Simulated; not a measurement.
# Mg3Zn: the cost of one run

All numbers are computed with an electronic-structure code through its Python package. Level of theory: DFT LDA, plane waves, PAW.

### Step 1. Starting point

Mg3Zn Fm-3m: It takes space group Fm-3m (No. 225, cubic). Conventional cell: a = 6.870 Å, b = 6.870 Å, c = 6.870 Å, α = 90.00°, β = 90.00°, γ = 90.00°. Around Zn (site symmetry m-3m) lie 8 Mg at 2.97 Å. Mg (site symmetry m-3m) is surrounded by 8 Mg at 2.97 Å. Mg (site symmetry -43m) is surrounded by 4 Zn at 2.97 Å and 4 Mg at 2.97 Å.

Mg3Zn Pm-3m: It takes space group Pm-3m (No. 221, cubic). The conventional cell has a = 4.330 Å, b = 4.330 Å, c = 4.330 Å, α = 90.00°, β = 90.00°, γ = 90.00°. Zn (site symmetry m-3m) is surrounded by 12 Mg at 3.06 Å. Around Mg (site symmetry 4/mmm) lie 4 Zn at 3.06 Å and 8 Mg at 3.06 Å.

The script holds or builds the structure itself.

### Step 2. The script

The input, prototypes.py:

```python
"""Mg3Zn on common prototypes, each relaxed."""

import warnings

import dft as az
import numpy as np
import spglib


def cu3au(first, second, a):
    return (
        az.Lattice.cubic(a)
        .space_group(221)
        .atom(first, [0, 0, 0])
        .atom(second, [0, 0.5, 0.5])
    )


def fe3al(A, B, a):
    return (
        az.Lattice.fcc(a)
        .space_group(225)
        .atom(A, [0, 0, 0])
        .atom(B, [0.5, 0.5, 0.5])
        .atom(B, [0.25, 0.25, 0.25])
        .primitive()
    )


def reo3(A, B, a):
    return (
        az.Lattice.cubic(a)
        .space_group(221)
        .atom(A, [0, 0, 0])
        .atom(B, [0.5, 0, 0])
    )


def solve(name, crystal):
    calc = (
        crystal.calculation()
        .functional("lda")
        .basis(450)  # a bare number is in eV
        .kpoints(spacing=0.14)  # sampling of the Brillouin zone
        .occupations("fermi_dirac", width=0.1)  # smearing steadies the SCF of a metal
        .stress()  # positive in compression
        .band_table()  # levels at the mesh points
    )
    calc = calc.relax(force_tolerance=0.03, cell=True)
    return calc.run(threads=1, pin="off")

def relaxed_twice(name, crystal):
    # the second pass draws mesh and plane waves anew for the relaxed cell
    first = solve(name, crystal)
    again = az.Crystal(lattice=az.Lattice.of(first.lattice.cell_ang))
    for site in first.report["lattice"]["sites"]:
        again = again.atom(site["symbol"], site["position_frac"])
    return solve(name, again)


def space_group(outcome):
    sites = outcome.report["lattice"]["sites"]
    kinds = sorted({site["symbol"] for site in sites})
    cell = (outcome.lattice.cell_ang, [site["position_frac"] for site in sites], [kinds.index(site["symbol"]) for site in sites])
    return spglib.get_spacegroup(cell, symprec=0.01)


def volume_per_atom(outcome):
    return abs(np.linalg.det(outcome.lattice.cell_ang)) / len(outcome.lattice.sites)

# a is a first guess in angstrom
warnings.simplefilter("ignore", az.DeckWarning)

phases = {}
phases["Cu3Au"] = cu3au("Zn", "Mg", 4.33)
phases["Fe3Al"] = fe3al("Zn", "Mg", 6.87)
phases["ReO3"] = reo3("Zn", "Mg", 4.72)

done = {name: relaxed_twice(name, crystal) for name, crystal in phases.items()}

energy = {name: o.report["energy_sigma0_ev"] / len(o.lattice.sites) for name, o in done.items()}
lowest = min(energy.values())
rows = [(name, len(o.lattice.sites), 1000 * (energy[name] - lowest), space_group(o), volume_per_atom(o)) for name, o in done.items()]
rows.sort(key=lambda row: row[2])
print("| phase | atoms | dE (meV/atom) | space group | V (A^3/atom) |")
print("| --- | --- | --- | --- | --- |")
for row in rows:
    print(f"| {row[0]} | {row[1]:d} | {row[2]:.1f} | {row[3]} | {row[4]:.3f} |")
```

### Step 3. The input behind the calls

The engine receives this input (first run):

```yaml
crystal:
  lattice:
    bravais: cubic
    a: 4.33
  space_group: 221
  atoms:
    - { symbol: Zn, position: [0.0, 0.0, 0.0] }
    - { symbol: Mg, position: [0.0, 0.5, 0.5] }
basis:
  ecutwfc: 450.0
kpoints:
  mp_grid:
    kspacing: 0.14
hamiltonian:
  xc: lda
scf:
  occupations:
    method: fermi_dirac
    width: 0.1
relax:
  f_tol: 0.03
  cell: {}
output:
  stress: true
  eigenvalues: true
```

### Step 4. Launch

On the command line:

```console
> python prototypes.py
```

**Question.** How long does this script take on 1 thread of Arm Neoverse V2, shared host, and how much memory does it need?

About 2.9 min, with a peak of 0.54 GiB.
